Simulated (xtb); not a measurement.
# GFN1-xTB run of In2H2F4 (SMILES [F][InH-]1[F+][InH-]([F])[F+]1)

What is the vertical singlet–triplet gap of In2H2F4 at GFN1-xTB? 

The calculation is run with xtb 6.7.1.

10 further runs of the same task are left out: 10 set aside as unsound or not needed.

## 1. The structure to begin with

In2H2F4 has 8 atoms, charge 0, and is taken as a singlet. SMILES: `[F][InH-]1[F+][InH-]([F])[F+]1`. The shape comes from GFN2-xTB, which is rough for such elements, and wasn't checked as a minimum.

Bond lengths: F1–In2 1.942 Å, In2–F3 2.229 Å, F3–In4 2.217 Å, In4–F5 1.942 Å, In2–F6 2.220 Å, In4–F6 2.231 Å, In2–H7 1.648 Å, In4–H8 1.645 Å. Some angles: F1–In2–F3 113.4°, F1–In2–F6 113.0°, F3–In2–F6 73.3°, In2–F3–In4 106.8°, F3–In4–F5 112.9°, F3–In4–F6 73.3°, F5–In4–F6 113.8°, In2–F6–In4 106.6°, F1–In2–H7 135.4°, F3–In2–H7 101.8°.

## 2. Energy and forces at GFN1-xTB

coord

```
$coord
      5.625846953840     -1.695348895447      1.569455341024  f
      3.076190671972      0.894501861092      1.064463828740  in
      0.730473633474      0.279490493832     -2.379467547084  f
     -3.096750892208     -0.794308581964     -1.058945828457  in
     -3.919953386617     -4.300808789775     -1.766988412831  f
     -0.730832681438     -0.267547424725      2.390673623003  f
      2.972425810469      3.992235410884      1.360867371388  h
     -4.657400109491      1.891785926102     -1.180058375784  h
$end
```

Started as:

```sh
$ xtb coord --grad --gfn 1 --json --parallel 1 > out.txt
```

What it wrote:

```text
* xtb version 6.7.1
[...]
          :  # basis functions                  40          :
[...]
          :  # electrons                        36          :
[...]
          :  Hamiltonian                  GFN1-xTB          :
[...]
          :  net charge                          0          :
          :  unpaired electrons                  0          :
[...]
   *** convergence criteria satisfied after 7 iterations ***
[...]
         ::                     SUMMARY                     ::
         :::::::::::::::::::::::::::::::::::::::::::::::::::::
         :: total energy             -24.804065256734 Eh    ::
         :: gradient norm              0.037714571474 Eh/a0 ::
         :: HOMO-LUMO gap              4.471107047398 eV    ::
         ::.................................................::
         :: SCC energy               -24.824276565221 Eh    ::
         :: -> electrostatic           0.131241083971 Eh    ::
         :: repulsion energy           0.022293239161 Eh    ::
         :: dispersion energy         -0.002081930674 Eh    ::
         :: halogen bond corr.         0.000000000000 Eh    ::
         :: add. restraining           0.000000000000 Eh    ::
         :: total charge              -0.000000000000 e     ::
         :::::::::::::::::::::::::::::::::::::::::::::::::::::
[...]
        18        2.0000           -0.4457207             -12.1287 (HOMO)
        19                         -0.2814106              -7.6576 (LUMO)
[...]
     #   Z sym  total        # sym  WBO       # sym  WBO       # sym  WBO
 ---------------------------------------------------------------------------
     1   9 f    1.022 --     2 in   0.790     7 h    0.166
     2  49 in   2.316 --     1 f    0.790     7 h    0.698     6 f    0.420
                             3 f    0.412
     3   9 f    1.102 --     4 in   0.422     2 in   0.412
     4  49 in   2.317 --     5 f    0.789     8 h    0.698     3 f    0.422
                             6 f    0.412
     5   9 f    1.021 --     4 in   0.789     8 h    0.166
     6   9 f    1.100 --     2 in   0.420     4 in   0.412
     7   1 h    1.004 --     2 in   0.698     1 f    0.166
     8   1 h    1.004 --     4 in   0.698     5 f    0.166
 ---------------------------------------------------------------------------
[...]
          | TOTAL ENERGY              -24.804065256734 Eh   |
          | GRADIENT NORM               0.037714571474 Eh/α |
          | HOMO-LUMO GAP               4.471107047398 eV   |
           -------------------------------------------------
[...]
```

Standard error:

```text
normal termination of xtb
```

Run time: 0.034 s. Hardware: 1 thread of Intel Xeon 6975P-C (Granite Rapids), shared host.

## 3. The triplet at the same level

mol.coord

```
$coord
      5.625846953840     -1.695348895447      1.569455341024  f
      3.076190671972      0.894501861092      1.064463828740  in
      0.730473633474      0.279490493832     -2.379467547084  f
     -3.096750892208     -0.794308581964     -1.058945828457  in
     -3.919953386617     -4.300808789775     -1.766988412831  f
     -0.730832681438     -0.267547424725      2.390673623003  f
      2.972425810469      3.992235410884      1.360867371388  h
     -4.657400109491      1.891785926102     -1.180058375784  h
$end
```

Started as:

```sh
$ xtb mol.coord --gfn 1 --chrg 0 --uhf 2 --grad | tee run.log
```

What it wrote:

```text
* xtb version 6.7.1
[...]
          :  # basis functions                  40          :
[...]
          :  # electrons                        36          :
[...]
          :  Hamiltonian                  GFN1-xTB          :
[...]
          :  net charge                          0          :
          :  unpaired electrons                  2          :
[...]
   *** convergence criteria satisfied after 17 iterations ***
[...]
         ::                     SUMMARY                     ::
         :::::::::::::::::::::::::::::::::::::::::::::::::::::
         :: total energy             -24.631839089489 Eh    ::
         :: gradient norm              0.069544499995 Eh/a0 ::
         :: HOMO-LUMO gap              0.869908287547 eV    ::
         ::.................................................::
         :: SCC energy               -24.652050397977 Eh    ::
         :: -> electrostatic           0.094080383927 Eh    ::
         :: repulsion energy           0.022293239161 Eh    ::
         :: dispersion energy         -0.002081930674 Eh    ::
         :: halogen bond corr.         0.000000000000 Eh    ::
         :: add. restraining           0.000000000000 Eh    ::
         :: total charge               0.000000000015 e     ::
         :::::::::::::::::::::::::::::::::::::::::::::::::::::
[...]
        19        1.0000           -0.2838957              -7.7252 (HOMO)
        20                         -0.2519271              -6.8553 (LUMO)
[...]
     #   Z sym  total        # sym  WBO       # sym  WBO       # sym  WBO
 ---------------------------------------------------------------------------
     1   9 f    0.825 --     2 in   0.620
     2  49 in   2.201 --     7 h    0.645     1 f    0.620     6 f    0.366
                             3 f    0.361     4 in   0.140
     3   9 f    1.022 --     4 in   0.368     2 in   0.361
     4  49 in   2.207 --     8 h    0.647     5 f    0.621     3 f    0.368
                             6 f    0.360     2 in   0.140
     5   9 f    0.823 --     4 in   0.621
     6   9 f    1.019 --     2 in   0.366     4 in   0.360
     7   1 h    0.871 --     2 in   0.645
     8   1 h    0.874 --     4 in   0.647
 ---------------------------------------------------------------------------
[...]
          | TOTAL ENERGY              -24.631839089489 Eh   |
          | GRADIENT NORM               0.069544499995 Eh/α |
          | HOMO-LUMO GAP               0.869908287547 eV   |
           -------------------------------------------------
[...]
```

Standard error:

```text
normal termination of xtb
```

Run time: 0.034 s. Hardware: 1 thread of Intel Xeon 6975P-C (Granite Rapids), shared host.

## 4. What came out

At GFN1-xTB:

```
                                        quantity         value
                           singlet: total energy  -24.80407 Eh
                          singlet: dipole moment        7.51 D
                            singlet: HOMO energy     -12.13 eV
                            singlet: LUMO energy      -7.66 eV
                          singlet: HOMO–LUMO gap       4.47 eV
                      singlet: dispersion energy  -5.47 kJ/mol
               singlet: largest force on an atom    0.992 eV/Å
                           triplet: total energy  -24.63184 Eh
                          triplet: dipole moment        5.92 D
            triplet: HOMO energy (partly filled)      -7.73 eV
                            triplet: LUMO energy      -6.86 eV
                      triplet: dispersion energy  -5.47 kJ/mol
               triplet: largest force on an atom    1.634 eV/Å
vertical energy of the triplet above the singlet      4.687 eV
```

What this shows: The method runs without spin polarisation, so open shells lack the exchange term that lowers high spin: such gaps come out too high and can have the wrong sign. The largest force (singlet) is 0.99 eV/Å: the shape isn't a stationary point for this species at this level. At this shape the triplet lies 4.69 eV (452 kJ/mol) above the singlet. Mulliken charges (triplet) run from -0.32 on F6 to +0.59 on In4.
